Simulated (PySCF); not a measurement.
# FeH6O6 (-3): ligand-field states, spin distribution, part 2 of 2

PySCF 2.14.0. Atoms count from 0. Earlier steps stand in the parts before.

## 7. Spin distribution: unrestricted DFT, spin states

What the job is given:

```
{"job": {"kind": "spin", "xc": "PBE0"}, "charge": -3, "metal": "Fe", "open_shell": "d5"}
Fe     0.000000     0.000000     0.000000
O      2.059081     0.119808     0.119808
H      1.905176     1.078067     0.109927
O     -2.059081    -0.119808    -0.119808
H     -1.905176    -1.078067    -0.109927
O      0.119808     2.059081     0.119808
H      0.109927     1.905176     1.078067
O     -0.119808    -2.059081    -0.119808
H     -0.109927    -1.905176    -1.078067
O      0.119808     0.119808     2.059081
H      1.078067     0.109927     1.905176
O     -0.119808    -0.119808    -2.059081
H     -1.078067    -0.109927    -1.905176
```

With the program's defaults for keys left out, this is: unrestricted DFT energies of the spin multiplicities at one geometry, beside CASSCF and NEVPT2 of the metal shell.

The program printed:

```text
multiplicity 6
final grid: 112736 points
cycle   1  E = -1727.2364460581  dE = -2.955e-03  |g| = 4.387e-01  |ddm| = 7.039e-01
cycle   2  E = -1727.0851344222  dE =  1.513e-01  |g| = 8.778e-01  |ddm| = 7.567e-01
cycle   3  E = -1727.2910656326  dE = -2.059e-01  |g| = 5.278e-02  |ddm| = 4.660e-01
cycle   4  E = -1727.2919719727  dE = -9.063e-04  |g| = 2.095e-02  |ddm| = 7.931e-02
cycle   5  E = -1727.2921136613  dE = -1.417e-04  |g| = 6.798e-03  |ddm| = 2.288e-02
cycle   6  E = -1727.2921331988  dE = -1.954e-05  |g| = 7.093e-04  |ddm| = 6.262e-03
cycle   7  E = -1727.2921338285  dE = -6.296e-07  |g| = 1.866e-04  |ddm| = 1.723e-03
converged SCF energy = -1727.2921338285
multiplicity 2
final grid: 112736 points
cycle   1  E = -1727.1217903333  dE =  1.355e-02  |g| = 6.372e-01  |ddm| = 7.702e-01
cycle   2  E = -1723.7785340662  dE =  3.343e+00  |g| = 2.811e+00  |ddm| = 1.942e+01
cycle   3  E = -1727.1967462948  dE = -3.418e+00  |g| = 3.736e-01  |ddm| = 1.942e+01
cycle   4  E = -1727.2246538169  dE = -2.791e-02  |g| = 1.951e-01  |ddm| = 2.508e-01
cycle   5  E = -1727.2380605396  dE = -1.341e-02  |g| = 4.222e-02  |ddm| = 1.512e-01
cycle   6  E = -1727.2387923217  dE = -7.318e-04  |g| = 1.786e-02  |ddm| = 3.918e-02
cycle   7  E = -1727.2390515466  dE = -2.592e-04  |g| = 9.320e-03  |ddm| = 2.228e-02
cycle   8  E = -1727.2392376688  dE = -1.861e-04  |g| = 6.174e-03  |ddm| = 1.818e-02
cycle   9  E = -1727.2394930932  dE = -2.554e-04  |g| = 5.899e-03  |ddm| = 2.608e-02
cycle  10  E = -1727.2404787324  dE = -9.856e-04  |g| = 5.820e-03  |ddm| = 1.110e-01
cycle  11  E = -1727.2414662787  dE = -9.875e-04  |g| = 9.557e-03  |ddm| = 1.856e-01
cycle  12  E = -1727.2414563131  dE =  9.966e-06  |g| = 4.701e-03  |ddm| = 2.159e-02
cycle  13  E = -1727.2415710286  dE = -1.147e-04  |g| = 5.888e-04  |ddm| = 6.227e-02
cycle  14  E = -1727.2415719348  dE = -9.061e-07  |g| = 5.003e-04  |ddm| = 2.263e-03
converged SCF energy = -1727.2415719348
```

It took 19 s on 1 thread of AMD EPYC 9R45, shared host; peak memory 0.87 GiB.

Warnings kept with the result: spin contamination in a lower multiplicity.

## 8. Ligand-field states: state-averaged CASSCF (basis x2c-TZVPall) in water

The job, as its differences from that of step 7:

```diff
@@ -1,2 +1,2 @@
-{"job": {"kind": "spin", "xc": "PBE0"}, "charge": -3, "metal": "Fe", "open_shell": "d5"}
+{"job": {"kind": "lf", "basis": "x2c-TZVPall", "nevpt": true, "solvent": "water"}, "charge": -3, "metal": "Fe", "open_shell": "d5"}
 Fe     0.000000     0.000000     0.000000
```

Method: state-averaged CASSCF of the metal d shell, SC-NEVPT2 on the averaged canonical orbitals, state-interaction spin-orbit coupling.

The program printed:

```text
basis functions 270, electrons 83, active (5e, 5o)
stage 1: DIIS on the effective Fock matrix, level shift 0.30
cycle   1  E = -1714.1657297567  dE = -1.714e+03  max|g| = 3.961e+00
cycle   2  E = -1721.9751475543  dE = -7.809e+00  max|g| = 1.999e+00
cycle   3  E = -1724.1913168260  dE = -2.216e+00  max|g| = 1.148e+00
cycle   4  E = -1724.5791024325  dE = -3.878e-01  max|g| = 2.121e-01
cycle   5  E = -1724.6109440630  dE = -3.184e-02  max|g| = 1.373e-01
cycle   6  E = -1724.6133000611  dE = -2.356e-03  max|g| = 1.111e-01
cycle   7  E = -1724.5862627729  dE =  2.704e-02  max|g| = 2.152e-01
cycle   8  E = -1723.6237948918  dE =  9.625e-01  max|g| = 1.047e+00
cycle   9  E = -1721.5245286267  dE =  2.099e+00  max|g| = 1.867e+00
cycle  10  E = -1719.6386826199  dE =  1.886e+00  max|g| = 1.885e+00
cycle  11  E = -1718.4136740656  dE =  1.225e+00  max|g| = 2.219e+00
cycle  12  E = -1717.9231341975  dE =  4.905e-01  max|g| = 2.348e+00
cycle  13  E = -1717.6446782265  dE =  2.785e-01  max|g| = 2.418e+00
cycle  14  E = -1717.5128119572  dE =  1.319e-01  max|g| = 2.482e+00
cycle  15  E = -1717.4417783143  dE =  7.103e-02  max|g| = 2.542e+00
stage 2: quasi-Newton rotations from the point of smallest gradient
cycle  17  E = -1724.6365000655  dE = -2.320e-02  max|g| = 1.184e-01
cycle  18  E = -1724.6493551975  dE = -1.286e-02  max|g| = 1.184e-02
cycle  19  E = -1724.6497703094  dE = -4.151e-04  max|g| = 2.824e-03
cycle  20  E = -1724.6497930415  dE = -2.273e-05  max|g| = 7.709e-04
cycle  21  E = -1724.6497944517  dE = -1.410e-06  max|g| = 2.356e-04
cycle  22  E = -1724.6497946909  dE = -2.391e-07  max|g| = 7.761e-05
cycle  23  E = -1724.6497947164  dE = -2.552e-08  max|g| = 1.580e-05
cycle  24  E = -1724.6497947189  dE = -2.538e-09  max|g| = 3.772e-06
converged average energy = -1724.6497947189

 mult deg   label        CASSCF/cm-1   NEVPT2/cm-1
   6   1   6Ag                 0.0           0.0
   4   2   4Eg             24672.4       16693.5
   4   1   4Ag             24949.7       17056.1
   2   2   2Eg             32753.4       19165.1
   2   1   2Ag             33536.3       20285.8
   4   1   4Ag             30087.3       23579.2
   4   2   4Eg             30493.1       24172.0
   4   1   4Ag             32498.8       29710.0
   4   2   4Eg             32956.2       30067.7
   2   2   2Eg             39900.9       31843.2
   2   1   2Ag             40008.0       31951.3
   2   1   2Ag             40363.7       32337.7
   4   2   4Eg             38832.0       33103.8
   4   1   4Ag             39340.2       33797.2
   2   1   2Ag             41847.2       33938.6
   2   2   2Eg             42317.3       34509.7
   4   2   4Eg             40840.8       35969.4
   2   2   2Eg             44263.7       37341.9
   2   1   2Ag             50703.1       41282.4
   2   2   2Eg             49463.0       42819.0
   2   2   2Eg             51048.9       43053.6
   2   1   2Ag             46428.0       43112.7
   4   1   4Ag             45076.1       43262.2
   2   2   2Eg             49796.2       43418.5
   4   2   4Eg             46010.7       44890.2
   2   1   2Ag             49755.7       44907.2
   2   1   2Ag             54109.2       45018.1
   2   2   2Eg             54348.2       46045.4
   4   1   4Ag             53720.0       46140.1
   2   1   2Ag             57389.4       48667.2
   2   2   2Eg             57744.4       50876.0
   2   2   2Eg             57136.6       51256.6
   2   1   2Ag             57228.4       51335.6
   2   2   2Eg             60318.5       51544.1
   4   2   4Eg             57701.2       52236.9
   2   1   2Ag             60874.3       52995.1
   4   1   4Ag             58262.5       53382.1
   2   1   2Ag             58425.4       53634.7
   2   2   2Eg             60500.6       54660.5
   2   1   2Ag             60120.9       54946.6
   2   1   2Ag             68849.6       58136.1
   4   2   4Eg             61190.8       58307.7
   4   1   4Ag             61209.1       58317.7
   2   2   2Eg             64580.6       60653.5
   2   1   2Ag             65292.9       61723.2
   2   2   2Eg             65236.2       61986.0
   2   1   2Ag             65469.9       62037.1
   2   2   2Eg             67394.6       62177.4
   2   2   2Eg             65550.1       62426.6
   2   1   2Ag             67244.9       62757.6
   2   1   2Ag             68238.7       63654.4
   2   2   2Eg             80710.5       71989.6
   2   1   2Ag             81886.0       73159.4
   2   1   2Ag             73439.4       73361.0
   2   2   2Eg             85972.5       73882.8
   2   2   2Eg             82257.0       74069.6
   2   2   2Eg             74440.0       75072.5
   2   2   2Eg             88325.6       78371.1
   2   1   2Ag             88858.3       79307.9
   2   1   2Ag             90465.4       82018.0

spin-orbit levels / cm-1
      0.00  x2  6Ag 1.00
      0.29  x2  6Ag 1.00
      0.42  x2  6Ag 1.00
  16505.77  x2  4Eg 0.91 2Eg 0.06
  16633.37  x2  4Eg 0.96
  16693.48  x2  4Eg 0.93 4Ag 0.06
  16742.24  x2  4Eg 0.98
  17040.18  x2  4Ag 0.88 4Eg 0.11
  17048.88  x2  4Ag 0.97
  19013.65  x2  2Eg 0.89 4Eg 0.06 2Ag 0.03
  19495.33  x2  2Eg 0.97
  20413.50  x2  2Ag 0.93 2Eg 0.04
  23577.15  x2  4Ag 0.97
  23600.43  x2  4Ag 0.99
  24138.31  x2  4Eg 0.98
  24177.70  x2  4Eg 0.98
  24211.27  x2  4Eg 0.99
  24242.94  x2  4Eg 1.00
  29657.69  x2  4Ag 0.95 2Eg 0.03
  29663.42  x2  4Ag 0.96
  30031.28  x2  4Eg 0.97
  30037.26  x2  4Eg 0.97
  30039.74  x2  4Eg 0.96
  30045.60  x2  4Eg 0.99
  31812.96  x2  2Eg 0.95
  31898.12  x2  2Ag 0.53 2Eg 0.41
  32108.00  x2  2Eg 0.46 2Ag 0.37 2Ag 0.12
  32331.94  x2  2Ag 0.80 2Eg 0.08 2Ag 0.05
  32882.29  x2  4Eg 0.98
  32999.67  x2  4Eg 0.95 4Ag 0.04
```

It took 20 s on 1 thread of AMD EPYC 9R45, shared host; peak memory 1.1 GiB.

Key values:

```csv
quantity,value
spin-orbit constant ζ,435 cm⁻¹
```

Powder susceptibility:

```csv
T (K),χT (cm³ K/mol),μ(eff)
2,4.380,5.92
20,4.384,5.92
100,4.384,5.92
300,4.384,5.92
```

## 9. Ligand-field states: state-averaged CASSCF (avg hs) in water

The job, as its differences from that of step 8:

```diff
@@ -1,2 +1,2 @@
-{"job": {"kind": "lf", "basis": "x2c-TZVPall", "nevpt": true, "solvent": "water"}, "charge": -3, "metal": "Fe", "open_shell": "d5"}
+{"job": {"kind": "lf", "basis": {"metal": "x2c-TZVPall", "ligand": "x2c-SVPall"}, "nevpt": true, "solvent": "water", "avg": "hs"}, "charge": -3, "metal": "Fe", "open_shell": "d5"}
 Fe     0.000000     0.000000     0.000000
```

Level: state-averaged CASSCF of the metal d shell, SC-NEVPT2 on the averaged canonical orbitals, state-interaction spin-orbit coupling.

The program printed:

```text
basis functions 162, electrons 83, active (5e, 5o)
stage 1: DIIS on the effective Fock matrix, level shift 0.30
cycle   1  E = -1715.0454420996  dE = -1.715e+03  max|g| = 4.023e+00
cycle   2  E = -1722.3234655975  dE = -7.278e+00  max|g| = 1.865e+00
cycle   3  E = -1724.1212106560  dE = -1.798e+00  max|g| = 8.105e-01
cycle   4  E = -1724.3021761015  dE = -1.810e-01  max|g| = 1.407e-01
cycle   5  E = -1723.7345680440  dE =  5.676e-01  max|g| = 4.957e-01
cycle   6  E = -1722.0483775860  dE =  1.686e+00  max|g| = 1.111e+00
cycle   7  E = -1720.6084712930  dE =  1.440e+00  max|g| = 1.633e+00
cycle   8  E = -1719.6331753568  dE =  9.753e-01  max|g| = 1.887e+00
cycle   9  E = -1719.1235950252  dE =  5.096e-01  max|g| = 2.166e+00
cycle  10  E = -1718.8673152302  dE =  2.563e-01  max|g| = 2.238e+00
cycle  11  E = -1718.8567651241  dE =  1.055e-02  max|g| = 2.148e+00
cycle  12  E = -1718.8649597553  dE = -8.195e-03  max|g| = 2.155e+00
cycle  13  E = -1718.8566953637  dE =  8.264e-03  max|g| = 2.127e+00
cycle  14  E = -1718.8727160007  dE = -1.602e-02  max|g| = 1.990e+00
cycle  15  E = -1720.1817174458  dE = -1.309e+00  max|g| = 1.654e+00
stage 2: quasi-Newton rotations from the point of smallest gradient
cycle  17  E = -1724.3252562291  dE = -2.308e-02  max|g| = 4.737e-02
cycle  18  E = -1724.3294897561  dE = -4.234e-03  max|g| = 2.625e-02
cycle  19  E = -1724.3299931537  dE = -5.034e-04  max|g| = 4.753e-03
cycle  20  E = -1724.3300286708  dE = -3.552e-05  max|g| = 1.048e-03
cycle  21  E = -1724.3300322919  dE = -3.621e-06  max|g| = 6.150e-04
cycle  22  E = -1724.3300326621  dE = -3.701e-07  max|g| = 8.195e-05
cycle  23  E = -1724.3300326898  dE = -2.771e-08  max|g| = 2.092e-05
cycle  24  E = -1724.3300326923  dE = -2.559e-09  max|g| = 9.761e-06
converged average energy = -1724.3300326923

 mult deg   label        CASSCF/cm-1   NEVPT2/cm-1
   6   1   6Ag                 0.0           0.0
   4   2   4Eg             26887.7       19308.4
   4   1   4Ag             27174.7       19665.7
   2   2   2Eg             35825.8       23878.0
   2   1   2Ag             36611.1       24908.1
   4   1   4Ag             32281.1       25956.5
   4   2   4Eg             32649.2       26481.5
   4   1   4Ag             34766.4       30872.4
   4   2   4Eg             35041.3       31218.5
   4   2   4Eg             41137.4       34330.2
   4   1   4Ag             41582.6       34963.0
   2   1   2Ag             43100.5       35027.9
   2   2   2Eg             43126.2       35038.0
   2   1   2Ag             43433.9       35415.6
   2   1   2Ag             44816.4       36835.7
   4   2   4Eg             43436.3       37193.0
   2   2   2Eg             45290.9       37380.5
   2   2   2Eg             47200.7       40069.3
   4   1   4Ag             47078.0       43482.8
   2   1   2Ag             54138.2       44013.0
   4   2   4Eg             47968.4       44856.5
   2   2   2Eg             52948.1       44871.1
   2   1   2Ag             49532.9       44873.6
   2   2   2Eg             54382.1       45057.7
   2   2   2Eg             52586.7       45620.0
   2   1   2Ag             52825.5       46581.2
   2   1   2Ag             57816.1       47988.7
   4   1   4Ag             57811.1       48499.7
   2   2   2Eg             57973.8       48752.0
   2   1   2Ag             61176.6       51336.9
   2   2   2Eg             61355.1       52887.2
   2   2   2Eg             60648.3       53182.5
   4   2   4Eg             60548.7       53209.4
   2   1   2Ag             60711.0       53240.2
   2   2   2Eg             64152.1       53829.7
   4   1   4Ag             61075.6       54147.3
   2   1   2Ag             64543.4       54989.8
   2   1   2Ag             61808.5       55510.1
   2   2   2Eg             64083.6       56526.2
   2   1   2Ag             63605.3       56609.2
   4   1   4Ag             64170.2       58638.2
   4   2   4Eg             64194.0       58645.7
   2   1   2Ag             73279.1       60809.0
   2   2   2Eg             67944.8       61745.2
   2   1   2Ag             68777.4       62727.7
   2   1   2Ag             68658.9       62758.3
   2   2   2Eg             68534.3       62876.7
   2   2   2Eg             68867.7       63130.7
   2   2   2Eg             70887.2       63367.0
   2   1   2Ag             70772.1       63533.3
   2   1   2Ag             71612.5       64070.9
   2   1   2Ag             76408.6       73134.4
   2   2   2Eg             85152.5       73614.4
   2   2   2Eg             77257.0       74624.0
   2   1   2Ag             86311.1       74885.3
   2   2   2Eg             86655.9       75588.5
   2   2   2Eg             91159.7       76974.2
   2   2   2Eg             93426.0       80715.0
   2   1   2Ag             93898.1       81494.6
   2   1   2Ag             95343.5       83807.0

spin-orbit levels / cm-1
      0.00  x2  6Ag 1.00
      0.24  x2  6Ag 1.00
      0.35  x2  6Ag 1.00
  19186.38  x2  4Eg 0.97
  19266.60  x2  4Eg 0.98
  19313.38  x2  4Eg 0.95 4Ag 0.04
  19357.09  x2  4Eg 0.98
  19662.11  x2  4Ag 0.92 4Eg 0.08
  19663.90  x2  4Ag 0.98
  23617.83  x2  2Eg 0.92 2Ag 0.05
  24148.73  x2  2Eg 0.96
  24974.74  x2  2Ag 0.90 2Eg 0.05 4Eg 0.04
  25952.93  x2  4Ag 0.96 4Eg 0.03
  25997.18  x2  4Ag 0.97
  26457.99  x2  4Eg 0.95 4Ag 0.03
  26510.23  x2  4Eg 0.96
  26529.85  x2  4Eg 0.98
  26560.17  x2  4Eg 1.00
  30850.68  x2  4Ag 0.98
  30850.99  x2  4Ag 0.99
  31199.94  x2  4Eg 0.99
  31202.69  x2  4Eg 0.99
  31204.81  x2  4Eg 0.99
  31207.81  x2  4Eg 0.99
  34079.48  x2  4Eg 0.99
  34208.55  x2  4Eg 0.94 4Ag 0.05
  34316.07  x2  4Eg 0.87 4Ag 0.08
  34505.05  x2  4Eg 0.94 2Ag 0.05
  34831.47  x2  4Ag 0.58 2Ag 0.38 4Eg 0.03
  34918.30  x2  2Eg 0.65 4Ag 0.32
```

Wall time 8.4 s (1 thread of AMD EPYC 9R45, shared host); peak memory 0.65 GiB.

In short:

```csv
quantity,value
spin-orbit constant ζ,456 cm⁻¹
```

Powder susceptibility:

```csv
T (K),χT (cm³ K/mol),μ(eff)
2,4.381,5.92
20,4.384,5.92
100,4.384,5.92
300,4.384,5.92
```

## 10. The runs side by side

From the NEVPT2 states (cm⁻¹; the spread is that of the fitted one-electron ligand-field levels):

```csv
step,setting,ground state,next state,orbital spread,Racah B,ζ,"μ(eff), 300 K"
3,as given,6Ag,4Eg at 16455,13133,1030,435,5.92
8,basis x2c-TZVPall,6Ag,4Eg at 16694,12863,1020,435,5.92
9,avg hs,6Ag,4Eg at 19308,11753,1036,456,5.92
```

## 11. What came out

The summary covers parts 1 to 2.

| quantity | value |
| --- | --- |
| point group | S6 |
| rotational constants (main isotopes) | 2.02, 1.61, 1.61 GHz |
| spin-orbit constant ζ (step 3, state-averaged CASSCF in water) | 435 cm⁻¹ |
| ground multiplicity, μ(eff) at 300 K (step 3, 6 donors at 2.07 Å) | 6, 5.92 μB |
| ground multiplicity, μ(eff) at 300 K (step 8, 6 donors at 2.07 Å) | 6, 5.92 μB |
| ground multiplicity, μ(eff) at 300 K (step 9, 6 donors at 2.07 Å) | 6, 5.92 μB |

What this shows: Over 17 steps the energy fell by 1.700 eV; of the close pairs, Fe0–O11 changed most, 1.964 to 2.068 Å. The spread of the ligand-field levels runs from 11753 cm⁻¹ (avg hs) to 13133 cm⁻¹ (as given); μ(eff) at 300 K: 5.92 μB.
